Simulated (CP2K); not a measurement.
# SnH2Cl2 (SMILES [Cl][SnH2][Cl]) at revPBE-D3(BJ)/TZV2P-MOLOPT-PBE-GTH (core potential)

Aim: the energy change on altering one bond length of SnH2Cl2 at revPBE-D3(BJ)/TZV2P-MOLOPT-PBE-GTH (core potential), from 2 runs. 

Program for the calculation: CP2K 2026.2.

1 further run of the same task is left out (set aside as unsound or not needed). Runs told in other sessions of the task aren't counted.

## 1. Starting point

SnH2Cl2 has 5 atoms, charge 0, and is taken as a singlet. SMILES: `[Cl][SnH2][Cl]`. The coordinates come from a PBE0-D4/def2-TZVP relaxation.

Bond lengths: Cl1–Sn2 2.316 Å, Sn2–Cl3 2.316 Å, Sn2–H4 1.695 Å, Sn2–H5 1.695 Å. Angles: Cl1–Sn2–Cl3 106.5°, Cl1–Sn2–H4 107.8°, Cl1–Sn2–H5 107.8°, Cl3–Sn2–H4 107.8°, Cl3–Sn2–H5 107.8°, H4–Sn2–H5 118.6°.

## 2. The energy at revPBE-D3(BJ)/TZV2P-MOLOPT-PBE-GTH (core potential)

File mol.inp:

```
&GLOBAL
   PROJECT mol
   RUN_TYPE ENERGY
   PRINT_LEVEL MEDIUM
&END

&FORCE_EVAL
   METHOD Quickstep
   &DFT
      BASIS_SET_FILE_NAME BASIS_MOLOPT_UZH
      POTENTIAL_FILE_NAME POTENTIAL_UZH
      CHARGE 0
      MULTIPLICITY 1
      &QS
         METHOD GPW
         EPS_DEFAULT 1.0E-10
      &END
      &MGRID
         CUTOFF 400
         REL_CUTOFF 50
         NGRIDS 4
      &END
      &POISSON
         PERIODIC NONE
         POISSON_SOLVER WAVELET
      &END
      &SCF
         SCF_GUESS ATOMIC
         EPS_SCF 1.0E-06
         MAX_SCF 80
         ADDED_MOS 5
         &DIAGONALIZATION
            ALGORITHM STANDARD
         &END
         &MIXING
            METHOD PULAY_MIXING
            ALPHA 0.2
            NBUFFER 8
         &END
      &END
      &XC
         &XC_FUNCTIONAL
            &PBE
               PARAMETRIZATION REVPBE
            &END
         &END
         &VDW_POTENTIAL
            POTENTIAL_TYPE PAIR_POTENTIAL
            &PAIR_POTENTIAL
               TYPE DFTD3(BJ)
               PARAMETER_FILE_NAME dftd3.dat
               REFERENCE_FUNCTIONAL revPBE
               R_CUTOFF 15
            &END
         &END
      &END
      &PRINT
         &MOMENTS
            PERIODIC F
            REFERENCE COM
            MAX_MOMENT 1
         &END
         &MO ON
            ENERGIES T
            OCCUPATION_NUMBERS T
            NDIGITS 6
            &EACH
               QS_SCF 0
            &END
            ADD_LAST NUMERIC
         &END
         &HIRSHFELD OFF
         &END
      &END
   &END
   &SUBSYS
      &CELL
         ABC [angstrom] 13.1 13.1 13.1
         PERIODIC NONE
      &END
      &COORD
         Cl     5.001850     6.389200     8.030200
         Sn     6.989550     6.612500     6.862300
         Cl     6.546750     8.010900     5.069800
         H      7.399350     5.089100     6.241600
         H      8.098150     7.401700     7.873100
      &END
      &KIND Cl
         BASIS_SET TZV2P-MOLOPT-PBE-GTH-q7
         POTENTIAL GTH-PBE-q7
      &END
      &KIND Sn
         BASIS_SET TZV2P-MOLOPT-PBE-GTH-q14
         POTENTIAL GTH-PBE-q14
      &END
      &KIND H
         BASIS_SET TZV2P-MOLOPT-PBE-GTH-q1
         POTENTIAL GTH-PBE-q1
      &END
   &END
&END
```

The run is started by

```sh
$ OMP_NUM_THREADS=1 cp2k.psmp -i mol.inp > mol.out 2>&1
```

Standard output:

```text
CP2K| version string:                                       CP2K version 2026.2
[...]
 GLOBAL| Method name                                                        CP2K
[...]
 GLOBAL| Run type                                                         ENERGY
[...]
 DFT| Spin restricted Kohn-Sham (RKS) calculation                            RKS
 DFT| Multiplicity                                                             1
[...]
 DFT| Charge                                                                   0
[...]
 FUNCTIONAL| PBE:
[...]
 QS| Method:                                                                 GPW
[...]
 QS| Density cutoff [a.u.]:                                                200.0
[...]
 QS| Relative density cutoff [a.u.]:                                        25.0
[...]
                             - Atoms:                                          5
[...]
                             - Spherical basis functions:                    127
[...]
 Number of electrons:                                                         30
[...]
     1 NoMix/Diag. 0.20E+00    5.5     1.20409439       -98.6397700114 -9.86E+01
[...]
    17 Pulay/Diag. 0.20E+00    4.5     0.00000066       -98.7974984602 -2.67E-07
  *** SCF run converged in    17 steps ***
[...]
  Overlap energy of the core charge distribution:               0.00000006068879
  Self energy of the core charge distribution:               -177.57191319186137
  Core Hamiltonian energy:                                     48.30006971129167
  Hartree energy:                                              45.30251422278548
  Exchange-correlation energy:                                -14.81828743749004
  Dispersion energy:                                           -0.00988182564776
  Total energy:                                               -98.79749846023323
[...]
                     Mulliken Population Analysis
 #  Atom  Element  Kind  Atomic population                           Net charge
       1     Cl       1          7.381116                             -0.381116
       2     Sn       2         13.071594                              0.928406
       3     Cl       1          7.381111                             -0.381111
       4     H        3          1.083096                             -0.083096
       5     H        3          1.083083                             -0.083083
 # Total charge                             30.000000                 -0.000000
[...]
  Dipole moment [Debye]
    X=  0.2207896E+01 Y= -0.1067296E+01 Z=  0.5674397E+00  Total=      2.5171238
 ENERGY| Total FORCE_EVAL ( QS ) energy [hartree]            -98.797498460233228
[...]
```

Run time: 82 s. Hardware: 1 thread of Intel Xeon 6975P-C (Granite Rapids), shared host; peak memory 2.6 GiB.

## 3. The distorted shape, same level

File qs.inp:

```
&GLOBAL
    PROJECT qs
    RUN_TYPE ENERGY
    PRINT_LEVEL MEDIUM
&END GLOBAL

&FORCE_EVAL
    METHOD Quickstep
    &DFT
        BASIS_SET_FILE_NAME BASIS_MOLOPT_UZH
        POTENTIAL_FILE_NAME POTENTIAL_UZH
        &QS
            METHOD GPW
            EPS_DEFAULT 1.0E-10
        &END QS
        &MGRID
            CUTOFF 400
            REL_CUTOFF 50
            NGRIDS 4
        &END MGRID
        &POISSON
            PERIODIC NONE
            POISSON_SOLVER WAVELET
        &END POISSON
        &SCF
            SCF_GUESS ATOMIC
            EPS_SCF 1.0E-06
            MAX_SCF 150
            ADDED_MOS 5
            &DIAGONALIZATION
                ALGORITHM STANDARD
            &END DIAGONALIZATION
            &MIXING
                METHOD BROYDEN_MIXING
                ALPHA 0.3
                NBUFFER 8
            &END MIXING
        &END SCF
        &XC
            &XC_FUNCTIONAL
                &PBE
                    PARAMETRIZATION REVPBE
                &END PBE
            &END XC_FUNCTIONAL
            &VDW_POTENTIAL
                POTENTIAL_TYPE PAIR_POTENTIAL
                &PAIR_POTENTIAL
                    TYPE DFTD3(BJ)
                    PARAMETER_FILE_NAME dftd3.dat
                    REFERENCE_FUNCTIONAL revPBE
                    R_CUTOFF 15
                &END PAIR_POTENTIAL
            &END VDW_POTENTIAL
        &END XC
        &PRINT
            &MOMENTS
                PERIODIC F
                REFERENCE COM
                MAX_MOMENT 1
            &END MOMENTS
            &MO ON
                ENERGIES T
                OCCUPATION_NUMBERS T
                NDIGITS 6
                &EACH
                    QS_SCF 0
                &END EACH
                ADD_LAST NUMERIC
            &END MO
            &HIRSHFELD OFF
            &END HIRSHFELD
        &END PRINT
    &END DFT
    &SUBSYS
        &CELL
            ABC 13.5 13.5 13.5
            PERIODIC NONE
        &END CELL
        &COORD
            Cl    -1.662464    -0.745706     1.744232
            Sn     0.325236    -0.522406     0.576332
            Cl    -0.250400     1.295500    -1.753900
            H      0.735036    -2.045806    -0.044368
            H      1.433836     0.266794     1.587132
        &END COORD
        &TOPOLOGY
            &CENTER_COORDINATES
            &END CENTER_COORDINATES
        &END TOPOLOGY
        &KIND Cl
            BASIS_SET TZV2P-MOLOPT-PBE-GTH-q7
            POTENTIAL GTH-PBE-q7
        &END KIND
        &KIND Sn
            BASIS_SET TZV2P-MOLOPT-PBE-GTH-q14
            POTENTIAL GTH-PBE-q14
        &END KIND
        &KIND H
            BASIS_SET TZV2P-MOLOPT-PBE-GTH-q1
            POTENTIAL GTH-PBE-q1
        &END KIND
    &END SUBSYS
&END FORCE_EVAL
```

The run is started by

```sh
$ OMP_NUM_THREADS=1 cp2k.psmp qs.inp > qs.out
```

Standard output:

```text
CP2K| version string:                                       CP2K version 2026.2
[...]
 GLOBAL| Method name                                                        CP2K
[...]
 GLOBAL| Run type                                                         ENERGY
[...]
 DFT| Spin restricted Kohn-Sham (RKS) calculation                            RKS
 DFT| Multiplicity                                                             1
[...]
 DFT| Charge                                                                   0
[...]
 FUNCTIONAL| PBE:
[...]
 QS| Method:                                                                 GPW
[...]
 QS| Density cutoff [a.u.]:                                                200.0
[...]
 QS| Relative density cutoff [a.u.]:                                        25.0
[...]
                             - Atoms:                                          5
[...]
                             - Spherical basis functions:                    127
[...]
 Number of electrons:                                                         30
[...]
     1 NoMix/Diag. 0.30E+00    7.0     1.15522448       -98.5396469803 -9.85E+01
[...]
    25 Broy./Diag. 0.30E+00    6.9     0.00000054       -98.7538697077 -4.42E-06
  *** SCF run converged in    25 steps ***
[...]
  Overlap energy of the core charge distribution:               0.00000006002360
  Self energy of the core charge distribution:               -177.57191319186137
  Core Hamiltonian energy:                                     48.08722157853256
  Hartree energy:                                              45.46649374737846
  Exchange-correlation energy:                                -14.72672621886078
  Dispersion energy:                                           -0.00894568295182
  Total energy:                                               -98.75386970773934
[...]
                     Mulliken Population Analysis
 #  Atom  Element  Kind  Atomic population                           Net charge
       1     Cl       1          7.335425                             -0.335425
       2     Sn       2         13.121070                              0.878930
       3     Cl       1          7.418338                             -0.418338
       4     H        3          1.062591                             -0.062591
       5     H        3          1.062576                             -0.062576
 # Total charge                             30.000000                  0.000000
[...]
  Dipole moment [Debye]
    X=  0.2470826E+01 Y= -0.2826650E+01 Z=  0.2948564E+01  Total=      4.7737789
 ENERGY| Total FORCE_EVAL ( QS ) energy [hartree]            -98.753869707739341
[...]
```

Run time: 2.9 min. Hardware: 1 thread of Intel Xeon 6975P-C (Granite Rapids), shared host; peak memory 3.8 GiB.

## 4. What came out

Level: revPBE-D3(BJ)/TZV2P-MOLOPT-PBE-GTH (core potential).

| quantity | value |
| --- | --- |
| first shape: total energy | -98.79750 Eh |
| first shape: dipole moment | 2.52 D |
| first shape: HOMO energy | -7.55 eV |
| first shape: LUMO energy | -2.44 eV |
| first shape: HOMO–LUMO gap | 5.11 eV |
| first shape: dispersion energy | -25.94 kJ/mol |
| distorted shape: total energy | -98.75387 Eh |
| distorted shape: dipole moment | 4.77 D |
| distorted shape: HOMO energy | -6.56 eV |
| distorted shape: LUMO energy | -4.46 eV |
| distorted shape: HOMO–LUMO gap | 2.11 eV |
| distorted shape: dispersion energy | -23.49 kJ/mol |
| energy change with the Sn2–Cl3 bond stretched from 2.316 to 3.011 Å | 1.187 eV |

With the Sn2–Cl3 bond stretched from 2.316 to 3.011 Å the energy rises by 1.19 eV (115 kJ/mol). The first shape isn't relaxed at this level, so the change isn't measured from a minimum.
